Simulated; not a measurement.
# TiS: the cost of one run

Computed with an electronic-structure code (DFT PBEsol, scalar-relativistic, plane waves, PAW, unless a step's input says otherwise).

1 further run of the same task is left out (set aside as unsound or not needed). Runs told in other sessions of the task aren't counted.

### Step 1. The system as given

Symmetry: P6_3/mmc, No. 194, hexagonal system. Conventional cell: a = 3.358 Å, b = 3.358 Å, c = 6.755 Å, α = 90.00°, β = 90.00°, γ = 120.00°. Ti (site symmetry -3m) is surrounded by 6 Se at 2.57 Å. Se (site symmetry -6m2) has 6 Ti at 2.57 Å in its first shell of neighbours.

Coordinates:

```
CELL_PARAMETERS angstrom
3.35766 0.00000 0.00000
-1.67883 2.90782 0.00000
0.00000 0.00000 6.75498
ATOMIC_POSITIONS crystal
Ti 0.00000 0.00000 0.00000
Ti 0.00000 0.00000 0.50000
Se 0.33333 0.66667 0.25000
Se 0.66667 0.33333 0.75000
```

This cell was relaxed beforehand with the same method: volume 16.49 Å³/atom, gap on the mesh none (metal).

### Step 2. Swap Se → S

TiS starts from the relaxed positions of TiSe, with all lengths scaled by 0.963, a guess from tabulated radii. Atoms that may carry a moment start with parallel spins.

### Step 3. A first look at the start (TiS)

The input, input.yaml:

```yaml
crystal:
  lattice:
    - [3.2349958849, 0.0, 0.0]
    - [-1.6174979425, 2.8015886174, 0.0]
    - [0.0, 0.0, 6.5082075071]
  atoms:
    - { symbol: Ti, position: [0.0, 0.0, 0.0], spin: 1.0 }
    - { symbol: Ti, position: [0.0, 0.0, 0.5], spin: 1.0 }
    - { symbol: S, position: [0.3333333333, 0.6666666667, 0.25] }
    - { symbol: S, position: [0.6666666667, 0.3333333333, 0.75] }
basis:
  ecutwfc: 420
kpoints:
  mp_grid: { grid: [6, 6, 4] }
hamiltonian:
  xc: pbesol
scf:
  occupations: { method: gaussian, width: 0.1 }
  lower_state_search: "off"
output:
  forces: true
  stress: true
  eigenvalues: true
  populations: true
magnetization:
  spin_polarized: true
```

Run with:

```
dft run input.yaml --threads 1 --pin off --max-ram 2560MiB --backend cpu --events-out ev --progress --plain --runs-dir out
```

Q: Estimate wall time and peak memory on 1 thread of Arm Neoverse V1, shared host.

About 7.9 s, with a peak of 0.34 GiB.
